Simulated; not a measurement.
I need a rigid scan of one bond angle of ClGeH3N, SMILES [NH][GeH2][Cl]. Use the program, Python API. Use (for the species named): B3LYP, def2-SVP basis, multiplicity 2.

```yaml
atoms:
  - { symbol: N, position_ang: [-0.7385, -1.3362, 0.0336] }
  - { symbol: Ge, position_ang: [0.3386, 0.1793, 0.1930] }
  - { symbol: Cl, position_ang: [-0.8522, 2.0048, 0.0293] }
  - { symbol: H, position_ang: [-1.1622, -1.2057, -0.9216] }
  - { symbol: H, position_ang: [1.4072, 0.1453, -0.9516] }
  - { symbol: H, position_ang: [1.0492, 0.1485, 1.5711] }
```

Script `bend.py`:
```python
# -*- coding: utf-8 -*-
import dft as az
from ase import Atoms

BASIS = 'def2-SVP'
FUNCTIONAL = 'b3lyp'
FMAX = 0.02

atoms = Atoms(['N', 'Ge', 'Cl', 'H', 'H', 'H'], positions=[
    (-0.7385, -1.3362, 0.0336),
    (0.3386, 0.1793, 0.193),
    (-0.8522, 2.0048, 0.0293),
    (-1.1622, -1.2057, -0.9216),
    (1.4072, 0.1453, -0.9516),
    (1.0492, 0.1485, 1.5711),
])

first = (
    az.Crystal.molecule_from_ase(atoms).calculation()
    .basis(gaussian=BASIS)
    .functional(FUNCTIONAL)
    .spin('collinear', total=1)
    .relax(force_tolerance=FMAX, max_steps=80)
)
atoms.positions = first.run(threads=1).report['positions_ang']

rows = []
for angle in [85, 95, 105, 115, 125, 140, 160]:
    bent = atoms.copy()
    bent.set_angle(1, 0, 3, angle, indices=[3])
    model = (
        az.Crystal.molecule_from_ase(bent).calculation()
        .basis(gaussian=BASIS)
        .functional(FUNCTIONAL)
        .spin('collinear', total=1)
    )
    rows.append((angle, model.run(threads=1).report['free_energy_ev']))
floor = min(e for _, e in rows)
for angle, e in rows:
    print(f'angle Ge1-N0-H3 = {angle:3d} deg   {1000 * (e - floor):9.1f} meV')
```

```console
$ python bend.py
angle Ge1-N0-H3 =  85 deg       331.2 meV
angle Ge1-N0-H3 =  95 deg       109.7 meV
angle Ge1-N0-H3 = 105 deg         8.0 meV
angle Ge1-N0-H3 = 115 deg         0.0 meV
angle Ge1-N0-H3 = 125 deg        63.0 meV
angle Ge1-N0-H3 = 140 deg       242.7 meV
angle Ge1-N0-H3 = 160 deg       520.8 meV
```

What to keep in mind:
- The scan is rigid, and the energies are electronic, in a modest basis. The zero is the lowest point of the grid, which needn't be the minimum.
- b3lyp holds the VWN-RPA fit, as in Gaussian; the form of ORCA and Turbomole is b3lyp5.
- Run time: 66 s on 1 thread of Arm Neoverse V2, with other jobs on the host, peak memory 0.31 GiB.
